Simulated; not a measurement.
**C₂H₃BrFN: geometry optimisation**

The task: find the minimum of C₂H₃BrFN nearest to the start.

Program: an electronic-structure code. Level of theory: RKS PBE0-D4/def2-TZVP. These are calculated values, not measurements.

## 1. The system as given

SMILES `N=C(Br)CF`, 8 atoms, charge 0, spin multiplicity 1.

Atoms are counted from 1 here; the program's logs count them from 0.

Bond lengths: N1–C2 1.260 Å, N1–H6 1.031 Å, C2–Br3 1.957 Å, C2–C4 1.515 Å, C4–F5 1.372 Å, C4–H7 1.115 Å, C4–H8 1.111 Å. Angles: C2–N1–H6 114.0°, N1–C2–Br3 125.1°, N1–C2–C4 122.2°, Br3–C2–C4 112.6°, C2–C4–F5 112.9°, C2–C4–H7 107.9°, C2–C4–H8 107.4°, F5–C4–H7 109.3°, F5–C4–H8 110.5°, H7–C4–H8 108.8°.

Coordinates:

```csv
atom,x (Å),y (Å),z (Å)
N1,-1.21646,-0.27333,0.97553
C2,-0.12103,0.10746,0.48187
Br3,1.28041,1.06359,1.45684
C4,0.26911,-0.19622,-0.95059
F5,0.99473,0.81302,-1.53038
H6,-1.32039,-0.06241,1.97950
H7,0.87453,-1.13273,-0.94985
H8,-0.66881,-0.37648,-1.51883
```

## 2. Relaxation

Input file input.yaml:

```yaml
crystal:
  periodic: [false, false, false]
  atoms:
    - { symbol: "N", position_ang: [-1.216457, -0.273332, 0.97553] }
    - { symbol: C, position_ang: [-0.121026, 0.10746, 0.481871] }
    - { symbol: Br, position_ang: [1.280409, 1.063593, 1.456841] }
    - { symbol: C, position_ang: [0.269108, -0.19622, -0.950592] }
    - { symbol: F, position_ang: [0.994734, 0.813017, -1.53038] }
    - { symbol: H, position_ang: [-1.320389, -0.062411, 1.979501] }
    - { symbol: H, position_ang: [0.874534, -1.13273, -0.949845] }
    - { symbol: H, position_ang: [-0.668813, -0.376476, -1.518826] }
basis:
  gaussian: { orbitals: def2-TZVP }
hamiltonian:
  xc: pbe0
  dispersion: d4
output:
  forces: true
relax:
  f_tol: 0.003
  max_steps: 120
```

The run is started by

```bash
> dft run input.yaml --threads 1 --pin off --max-ram 2560MiB --backend cpu --events-out ev --progress --plain --runs-dir out
```

The program printed, shortened:

```text
Warning: RAYON_NUM_THREADS=1 ignored (pool sized by the plan → 1); use --threads N
[...]
Functional definition: PBE0
[...]
1216 factors; their error is unknown
[...]
mean field -76363.08298600 eV, -2806.2915389789 hartree, gradient 4.7e-5 eV, S^2 0.000000; 0 other end points of the search recorded, 0 dependent functions left out
[...]
reference -76363.08301067 eV, -2806.2915398854 hartree; 33, 33 occupied and 157, 157 virtual orbitals, 1216 factors
relax step   1: F+E_penalty+E_count = -76363.22604226 eV  Δ(F+E_penalty+E_count) = +0.000e0 eV  max|allowed force component| = 1.073e0 eV/Å  Δτ_max = 0.0000 Å  (30 SCF iters, accepted)
[...]
relax step   3: F+E_penalty+E_count = -76363.27060451 eV  Δ(F+E_penalty+E_count) = -3.333e-3 eV  max|allowed force component| = 1.041e-1 eV/Å  Δτ_max = 0.0128 Å  (34 SCF iters, accepted)
[...]
relax step   5: F+E_penalty+E_count = -76363.27156207 eV  Δ(F+E_penalty+E_count) = -3.952e-4 eV  max|allowed force component| = 2.376e-2 eV/Å  Δτ_max = 0.0055 Å  (35 SCF iters, accepted)
[...]
relax step   7: F+E_penalty+E_count = -76363.27221748 eV  Δ(F+E_penalty+E_count) = -1.593e-4 eV  max|allowed force component| = 8.370e-2 eV/Å  Δτ_max = 0.0537 Å  (32 SCF iters, accepted)
[...]
relax step   9: F+E_penalty+E_count = -76363.27294176 eV  Δ(F+E_penalty+E_count) = -5.829e-5 eV  max|allowed force component| = 5.450e-3 eV/Å  Δτ_max = 0.0061 Å  (35 SCF iters, accepted)
[...]
relax step  10: F+E_penalty+E_count = -76363.27294864 eV  Δ(F+E_penalty+E_count) = -6.875e-6 eV  max|allowed force component| = 2.591e-3 eV/Å  Δτ_max = 0.0024 Å  (35 SCF iters, accepted)
1216 factors; their error is unknown
[...]
mean field -76363.12903079 eV, -2806.2932310935 hartree, gradient 1.2e-5 eV, S^2 0.000000; 1 other end points of the search recorded, 0 dependent functions left out
[...]
reference -76363.12905505 eV, -2806.2932319852 hartree; 33, 33 occupied and 157, 157 virtual orbitals, 1216 factors
Total energy: -76363.27297290 eV, -2806.2985208686 hartree
Atom 0 at    -1.218618    -0.218743     0.952031 Å, force     0.000161     0.000440    -0.000112 eV/Å
Atom 1 at    -0.111943     0.102176     0.480835 Å, force    -0.000602    -0.000000     0.002591 eV/Å
Atom 2 at     1.296962     0.954575     1.481059 Å, force    -0.000454    -0.000468     0.000080 eV/Å
Atom 3 at     0.264618    -0.209897    -0.938638 Å, force     0.002346     0.001421     0.000191 eV/Å
Atom 4 at     0.894436     0.844818    -1.541793 Å, force    -0.001049    -0.000033    -0.000727 eV/Å
Atom 5 at    -1.325363    -0.010539     1.941462 Å, force     0.000777    -0.000010    -0.001297 eV/Å
Atom 6 at     0.941702    -1.070682    -0.945625 Å, force    -0.000539    -0.000720     0.000022 eV/Å
Atom 7 at    -0.649694    -0.448807    -1.485230 Å, force    -0.000639    -0.000629    -0.000747 eV/Å
Dipole moment:    -0.068662    -0.242486     0.101101 e Å
```

Wall time 1.7 min (1 thread of Intel Xeon Platinum 8375C at 2.90GHz (Ice Lake), shared host); peak memory 0.47 GiB.

Energy and force along the way:

```
step  energy from step 1 (eV)  largest force component (eV/Å)
   1                   0.0000                          1.0730
   2                  -0.0412                          0.1763
   3                  -0.0446                          0.1042
   4                  -0.0451                          0.0455
   5                  -0.0455                          0.0238
   6                  -0.0460                          0.0443
   7                  -0.0462                          0.0837
   8                  -0.0468                          0.0418
   9                  -0.0469                          0.0054
  10                  -0.0469                          0.0026
```

Bond lengths before and after, largest changes first:

```
  bond  before (Å)  after (Å)  change (Å)
C2–Br3       1.957      1.927      -0.030
 C4–H7       1.115      1.095      -0.020
 C4–H8       1.111      1.092      -0.020
 N1–C2       1.260      1.245      -0.016
 N1–H6       1.031      1.017      -0.014
 C2–C4       1.515      1.501      -0.014
 C4–F5       1.372      1.369      -0.003
```

## 3. Results

| quantity | value |
| --- | --- |
| energy gained | 0.0469 eV |
| root mean square move | 0.077 Å |
| dipole moment | 1.30 D |

Bond lengths: N1–C2 1.245 Å, N1–H6 1.017 Å, C2–Br3 1.927 Å, C2–C4 1.501 Å, C4–F5 1.369 Å, C4–H7 1.095 Å, C4–H8 1.092 Å. Angles: C2–N1–H6 114.1°, N1–C2–Br3 124.6°, N1–C2–C4 121.8°, Br3–C2–C4 113.5°, C2–C4–F5 111.8°, C2–C4–H7 108.9°, C2–C4–H8 108.0°, F5–C4–H7 108.6°, F5–C4–H8 109.5°, H7–C4–H8 110.0°. No frequencies were computed here.
